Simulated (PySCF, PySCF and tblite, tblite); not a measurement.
**C₅H₁₀N₂Si: a path driven as a shift of bonds, and NMR exchange**

How fast is a shift of bonds in C₅H₁₀N₂Si (`Cc1cc(C)n([SiH3])n1`), and when do the exchanging lines merge?

Computed with tblite 0.8.0 (tight binding) and PySCF 2.14.0 (DFT, with response routines of our own); each step states its level. Atoms count from 0 throughout.

## Step 1: The starting structure

18 atoms, charge 0, multiplicity 1; geometry from: force field or distance geometry start.

Bonds of the start (Å): C0–C1 1.49, C0–H10 1.09, C0–H8 1.09, C0–H9 1.10, C1–C2 1.41, C1–N7 1.33, C2–C3 1.39, C2–H11 1.07, C3–C4 1.49, C3–N5 1.37, C4–H12 1.10, C4–H13 1.09, C4–H14 1.10, N5–N7 1.37, N5–Si6 1.78, Si6–H15 1.51, Si6–H16 1.49, Si6–H17 1.49.

## Step 2: GFN2-xTB relaxation, start minimum

The job: settings as JSON, then the geometry in Å.

```
{"job": {"xc": "GFN2-xTB", "basis": "xTB", "kind": "relax"}, "charge": 0, "multiplicity": 1}
C      2.969700     0.693800     0.280900
C      1.529100     0.324200     0.140400
C      0.969500    -0.969700     0.238200
C     -0.396700    -0.776800     0.035700
C     -1.489000    -1.795500     0.038400
N     -0.563200     0.573900    -0.143400
Si    -2.093000     1.431200    -0.439000
N      0.614500     1.261200    -0.074300
H      3.591300    -0.186000     0.467300
H      3.095300     1.390300     1.120800
H      3.314100     1.177300    -0.635900
H      1.464500    -1.907400     0.413600
H     -2.223900    -1.591000     0.830600
H     -1.082200    -2.799100     0.200100
H     -2.003700    -1.796800    -0.934000
H     -3.041600     1.182900     0.704600
H     -1.916900     2.903700    -0.588700
H     -2.746800     0.890100    -1.667000
```

On the command line:

```
$ OMP_NUM_THREADS=1 python ens_run.py task.json out
```

The driver reads the study from task.json and runs its stages one after another.

Standard output:

```text
step      E/eV     max force
  0    -636.79479    1.672
  1    -636.86626    0.650
  2    -636.89714    0.382
  3    -636.91224    0.298
  4    -636.91921    0.267
  5    -636.93139    0.249
  6    -636.93862    0.227
  7    -636.94591    0.193
  8    -636.95162    0.218
  9    -636.95647    0.191
 10    -636.95977    0.167
 11    -636.96193    0.113
 12    -636.96306    0.099
 13    -636.96373    0.066
 14    -636.96434    0.057
 15    -636.96500    0.054
 16    -636.96566    0.070
 17    -636.96621    0.054
 18    -636.96672    0.055
 19    -636.96731    0.077
 20    -636.96794    0.084
 21    -636.96839    0.062
 22    -636.96864    0.035
 23    -636.96881    0.030
 24    -636.96901    0.041
 25    -636.96922    0.046
 26    -636.96941    0.034
 27    -636.96957    0.028
 28    -636.96970    0.029
 29    -636.96980    0.022
 30    -636.96988    0.023
 31    -636.96996    0.027
 32    -636.97006    0.029
 33    -636.97017    0.023
 34    -636.97024    0.017
 35    -636.97027    0.015
 36    -636.97031    0.020
 37    -636.97035    0.023
 38    -636.97038    0.014
 39    -636.97040    0.006
 40    -636.97041    0.006
 41    -636.97041    0.010
 42    -636.97042    0.011
 43    -636.97044    0.009
 44    -636.97045    0.009
 45    -636.97047    0.010
 46    -636.97049    0.010
 47    -636.97051    0.010
 48    -636.97052    0.010
 49    -636.97053    0.007
 50    -636.97053    0.003
 51    -636.97053    0.002
 52    -636.87492    1.301
 53    -636.93895    0.704
 54    -636.96569    0.444
 55    -636.97081    0.275
 56    -636.97277    0.091
 57    -636.97309    0.051
 58    -636.97324    0.027
 59    -636.97331    0.023
 60    -636.97335    0.014
 61    -636.97338    0.012
 62    -636.97340    0.009
 63    -636.97342    0.009
 64    -636.97343    0.010
 65    -636.97345    0.010
 66    -636.97347    0.011
 67    -636.97349    0.012
 68    -636.97350    0.009
 69    -636.97352    0.012
 70    -636.97354    0.012
 71    -636.97357    0.016
 72    -636.97362    0.021
 73    -636.97368    0.023
 74    -636.97376    0.029
 75    -636.97387    0.030
 76    -636.97403    0.046
 77    -636.97424    0.048
 78    -636.97450    0.050
 79    -636.97477    0.057
 80    -636.97507    0.058
 81    -636.97546    0.092
 82    -636.97373    0.238
 83    -636.97617    0.080
 84    -636.97663    0.062
 85    -636.96026    0.641
 86    -636.97748    0.044
 87    -636.97786    0.037
 88    -636.97730    0.210
 89    -636.97871    0.039
 90    -636.97905    0.039
 91    -636.97914    0.139
 92    -636.97957    0.048
 93    -636.97979    0.045
 94    -636.98076    0.097
 95    -636.98118    0.048
 96    -636.98160    0.053
 97    -636.98106    0.196
 98    -636.98245    0.032
 99    -636.98281    0.028
100    -636.97872    0.334
101    -636.98311    0.024
102    -636.98329    0.022
103    -636.98304    0.149
104    -636.98365    0.025
105    -636.98378    0.026
106    -636.98395    0.072
107    -636.98411    0.038
108    -636.98438    0.028
109    -636.98477    0.028
110    -636.98495    0.074
111    -636.98522    0.025
112    -636.98541    0.027
113    -636.98523    0.137
114    -636.98601    0.039
115    -636.98621    0.026
116    -636.98627    0.094
117    -636.98657    0.028
118    -636.98667    0.027
119    -636.98692    0.021
120    -636.98697    0.017
121    -636.98705    0.015
122    -636.98708    0.015
123    -636.98711    0.013
124    -636.98713    0.014
125    -636.98715    0.011
126    -636.98716    0.008
127    -636.98717    0.006
128    -636.98718    0.008
129    -636.98719    0.009
130    -636.98719    0.008
131    -636.98720    0.007
132    -636.98721    0.005
133    -636.98721    0.005
134    -636.98721    0.004
135    -636.98722    0.005
136    -636.98722    0.005
137    -636.98722    0.006
138    -636.98723    0.008
139    -636.98724    0.008
140    -636.98724    0.006
141    -636.98725    0.005
142    -636.98725    0.006
143    -636.98726    0.005
144    -636.98726    0.004
145    -636.98726    0.004
146    -636.98727    0.004
147    -636.98727    0.003
148    -636.98727    0.003
```

Wall time 0.65 s (1 thread of Arm Neoverse V1, shared host).

Relaxing gained 0.192 eV and moved the atoms by 0.41 Å on average (rms).

## Step 3: Relaxed scan, to the middle

The job: settings as JSON, then the geometry in Å.

```
{"job": {"xc": "GFN2-xTB", "basis": "xTB", "coordinate": [["d", [6, 5], 1], ["d", [6, 7], -1]], "kind": "drive"}, "charge": 0, "multiplicity": 1}
C      2.927563     0.730558     0.268412
C      1.500705     0.333227     0.137544
C      0.962547    -0.974406     0.164269
C     -0.388868    -0.808135     0.005392
C     -1.491116    -1.800732    -0.053603
N     -0.619784     0.528810    -0.107860
Si    -2.102063     1.432962    -0.326984
N      0.542096     1.216070    -0.025461
H      3.328538     0.388315     1.221698
H      3.009960     1.812087     0.211752
H      3.519336     0.282892    -0.529169
H      1.500627    -1.893244     0.283803
H     -2.232677    -1.595637     0.717873
H     -1.095049    -2.801967     0.094957
H     -1.991241    -1.759558    -1.021084
H     -2.979962     1.129946     0.807975
H     -1.671743     2.818291    -0.376341
H     -2.727528     0.964524    -1.567772
```

Standard output:

```text
point  coordinate     E/eV
  0     -0.799     -636.94719
  1     -0.668     -636.83353
  2     -0.519     -636.65965
  3     -0.335     -636.48625
  4     -0.139     -636.46531
  5      0.025     -636.53590
```

Wall time 1.2 s (1 thread of Arm Neoverse V1, shared host).

The highest point is number 4, 11.1 kcal/mol above the first.

## Step 4: Relaxed scan, from the middle, back

The job: settings as JSON, then the geometry in Å.

```
{"job": {"xc": "GFN2-xTB", "basis": "xTB", "coordinate": [["d", [6, 5], 1], ["d", [6, 7], -1]], "kind": "drive"}, "charge": 0, "multiplicity": 1}
C      2.526735     0.931560     0.207953
C      1.195153     0.279258     0.107164
C      0.857487    -1.073369     0.153956
C     -0.529225    -1.133306     0.011683
C     -1.428212    -2.316404    -0.012764
N     -0.974778     0.112627    -0.109129
Si    -1.500053     1.891646    -0.292805
N      0.068613     0.962075    -0.050593
H      2.999665     0.681054     1.156710
H      2.418026     2.010563     0.138971
H      3.177150     0.588683    -0.595639
H      1.527295    -1.900428     0.276875
H     -2.177510    -2.234973     0.772938
H     -0.853048    -3.226246     0.135845
H     -1.947797    -2.374120    -0.968215
H     -2.351440     1.870113     0.890214
H     -0.930700     3.260099    -0.341274
H     -2.111054     1.685346    -1.600888
```

Standard output:

```text
point  coordinate     E/eV
  0     -0.072     -636.49075
  1     -0.210     -636.45468
  2     -0.365     -636.50784
  3     -0.505     -636.64537
  4     -0.623     -636.78653
  5     -0.728     -636.89531
  6     -0.826     -636.96318
  7     -0.919     -636.98636
```

It took 1.6 s on 1 thread of Arm Neoverse V1, shared host.

The highest point is number 1, 0.8 kcal/mol above the first.

## Step 5: Relaxed scan, from the middle, on

job is that of step 4.

Standard output:

```text
point  coordinate     E/eV
  0      0.160     -636.60104
  1      0.275     -636.65746
  2      0.391     -636.72300
  3      0.504     -636.79370
  4      0.612     -636.85892
  5      0.714     -636.90651
  6      0.809     -636.92538
  7      0.898     -636.90749
```

It took 1.6 s on 1 thread of Arm Neoverse V1, shared host.

## Step 6: Nudged elastic band, leg 1

The job: settings as JSON, then the geometry in Å.

```
{"job": {"xc": "GFN2-xTB", "basis": "xTB", "kind": "neb"}, "charge": 0, "multiplicity": 1}
C      2.924333     0.726182     0.265175
C      1.496961     0.330750     0.133367
C      0.957132    -0.976210     0.158494
C     -0.394100    -0.808102    -0.000465
C     -1.496636    -1.800419    -0.059713
N     -0.623358     0.529208    -0.112430
Si    -2.104511     1.438743    -0.316983
N      0.539429     1.214892    -0.028998
H      3.324818     0.382681     1.218262
H      3.008196     1.807698     0.209588
H      3.515635     0.278139    -0.532557
H      1.494098    -1.895906     0.276734
H     -2.247607    -1.584230     0.699489
H     -1.102681    -2.799705     0.106865
H     -1.984779    -1.772741    -1.033815
H     -2.954864     1.174568     0.848297
H     -1.664752     2.818447    -0.416517
H     -2.764937     0.940993    -1.527700
```

Standard output:

```text
image   E - E0 / eV
  0       0.0000
  1       0.1864
  2       0.5295
  3       0.1324
  4       0.0367
  5       0.0132
  6      -0.0002
```

Run time: 3.9 s. Hardware: 1 thread of Arm Neoverse V1, shared host; peak memory 0.2 GiB.

The highest point is number 2, 12.2 kcal/mol above the first.

## Step 7: Saddle search, leg 1

The job: settings as JSON, then the geometry in Å.

```
{"job": {"xc": "GFN2-xTB", "basis": "xTB", "kind": "saddle"}, "charge": 0, "multiplicity": 1}
C      2.643545     0.877749     0.234208
C      1.279743     0.294162     0.136925
C      0.903878    -1.056236     0.151128
C     -0.477755    -1.071385     0.022441
C     -1.444455    -2.199208    -0.022653
N     -0.873240     0.201513    -0.051888
Si    -1.668866     1.780176    -0.299902
N      0.187287     1.031174     0.018786
H      3.105748     0.595807     1.179284
H      2.590645     1.961245     0.172527
H      3.270399     0.503496    -0.574158
H      1.560030    -1.897702     0.247856
H     -2.190548    -2.082308     0.762297
H     -0.930747    -3.147285     0.112252
H     -1.965027    -2.209879    -0.979629
H     -2.532003     1.792363     0.878456
H     -1.083359     3.119288    -0.434998
H     -2.375275     1.507030    -1.552930
```

Standard output:

```text
step      E/eV     max force
  0    -636.45768   0.0396
  1    -636.46454   0.1089
  2    -636.46016   0.0327
  3    -636.46378   0.0456
  4    -636.46854   0.0627
  5    -636.47449   0.0855
  6    -636.48343   0.0633
  7    -636.49648   0.0930
  8    -636.51143   0.1251
  9    -636.52544   0.1475
 10    -636.53864   0.1798
 11    -636.55390   0.1107
 12    -636.57253   0.1349
 13    -636.58727   0.1794
 14    -636.59761   0.1619
 15    -636.59719   0.2176
 16    -636.59797   0.1160
 17    -636.59578   0.1176
 18    -636.59191   0.2506
 19    -636.59703   0.0965
 20    -636.59722   0.0996
 21    -636.59758   0.0180
 22    -636.59771   0.0287
 23    -636.59749   0.1249
 24    -636.59790   0.0277
 25    -636.59809   0.0435
 26    -636.59836   0.0323
 27    -636.59852   0.0410
 28    -636.59865   0.0395
 29    -636.59675   0.2250
 30    -636.59884   0.0202
 31    -636.59905   0.0296
 32    -636.59900   0.0799
 33    -636.59917   0.0095
 34    -636.59926   0.0219
 35    -636.59936   0.0255
 36    -636.59947   0.0144
 37    -636.59953   0.0387
 38    -636.59952   0.0054
 39    -636.59958   0.0144
 40    -636.59962   0.0160
 41    -636.59968   0.0093
 42    -636.59971   0.0266
 43    -636.59971   0.0041
lowest wavenumbers (cm-1): -114.5 42.6 46.1 107.2 182.4 202.6
```

Run time: 12 s. Hardware: 1 thread of Arm Neoverse V1, shared host; peak memory 0.2 GiB.

Point group C1; 1 imaginary mode, 114i cm⁻¹, carried by Si6, H17, H16. Steps downhill from it reached both ends.

The saddle lies 3.3 kcal/mol below the top of the band, so the search moved to another arrangement of the atoms than the band's.

(Continued in part 2 of 2.)
